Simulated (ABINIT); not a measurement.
## CrInF3: relaxation of cell and atoms with PBE

The system is CrInF3.

```
Cr In F
1.0
     3.97327    0.00000    0.00000
     0.00000    3.97327    0.00000
     0.00000    0.00000    3.97327
Cr In F
1 1 3
Direct
  0.00000 0.00000 0.00000
  0.50000 0.50000 0.50000
  0.50000 0.00000 0.00000
  0.00000 0.00000 0.50000
  0.00000 0.50000 0.00000
```

The cell was built by a generator and needn't be a form met in nature.

* Program: ABINIT 10.8.3 (patched build)
* Task: relaxation of cell and atoms
* Functional: PBE
* Potentials or basis: JTH PAW PBE v2.0
* Cutoff: 626 eV
* k mesh: 5 × 5 × 5
* Occupations: fermi-dirac, width 0.05 eV
* Spin: collinear spin, ferromagnetic start
* Starting moments: [3.0, 0.0, 0.0, 0.0, 0.0] μB
* Cell freedom (optcell): 2
* Cutoff smearing ecutsm (Ha): 0.5
* Optimiser (ionmov): 2
* Force stop (Ha/bohr): 0.0001
* Fine-grid cutoff: 1224.51 eV
* Exchange and correlation inside the PAW spheres: full angular mesh (pawxcdev 0, this build's default; the released program takes 1)

```json
{
  "Relaxed volume": "15.34 Å³/atom",
  "Relaxed cell": "a = 4.248 Å, b = 4.248 Å, c = 4.248 Å, α = 90.00°, β = 90.00°, γ = 90.00°",
  "Space group after relaxing (to 0.05 Å)": "Pm-3m (No. 221)",
  "Energy gained by relaxing": "157.3 meV/atom",
  "Ionic steps": "5",
  "Pressure after relaxing": "0.0 GPa",
  "Band gap on the k mesh": "none (metal or under the smearing width)",
  "Net moment": "4.00 μB per cell",
  "Site moments": "Cr +3.51; In +0.01; F +0.02 μB",
  "Valence electrons inside the program's atomic spheres": "Cr 11.95; In 11.00; F 5.67"
}
```

The path:
```
step  energy change (eV)  largest force (eV/Å)  pressure (GPa)  volume (Å³)
   1              0.0000                0.0000           21.79        62.73
   2             -0.4514                0.0000           12.53        67.00
   3             -0.7677                0.0000            2.45        74.20
   4             -0.7858                0.0000            0.38        76.28
   5             -0.7863                0.0000            0.01        76.68
```

Final structure:
```
Cr In F
1.0
     4.24842    0.00000    0.00000
     0.00000    4.24842    0.00000
     0.00000    0.00000    4.24842
Cr In F
1 1 3
Direct
  0.00000 0.00000 0.00000
  0.50000 0.50000 0.50000
  0.50000 0.00000 0.00000
  0.00000 0.00000 0.50000
  0.00000 0.50000 0.00000
```

Levels at points of the mesh, in eV from the Fermi level:
Spin up:
```tsv
k point	band 23	band 24	band 25	band 26	band 27	band 28	band 29	band 30
(0.00, 0.00, 0.00)	-1.82	-1.82	-1.82	-0.75	-0.75	4.20	4.20	4.20
```
Spin down:
```csv
k point,band 20,band 21,band 22,band 23,band 24,band 25
"(0.00, 0.00, 0.00)",-5.74,-5.74,-5.27,1.82,1.82,1.82
```

It took 10 min on 1 thread of Arm Neoverse V1 (shared host), peak memory 0.23 GiB.

Caveat: the volume moved by over 15 %; a cell with one magnetic atom can't hold antiferromagnetic order, which such compounds often take; semilocal functionals often make such compounds metallic where correlation or magnetic order opens a gap, which also shifts bond lengths. With open d or f shells a metallic result of PBE can be an artefact of self-interaction; +U or a hybrid may open a gap.
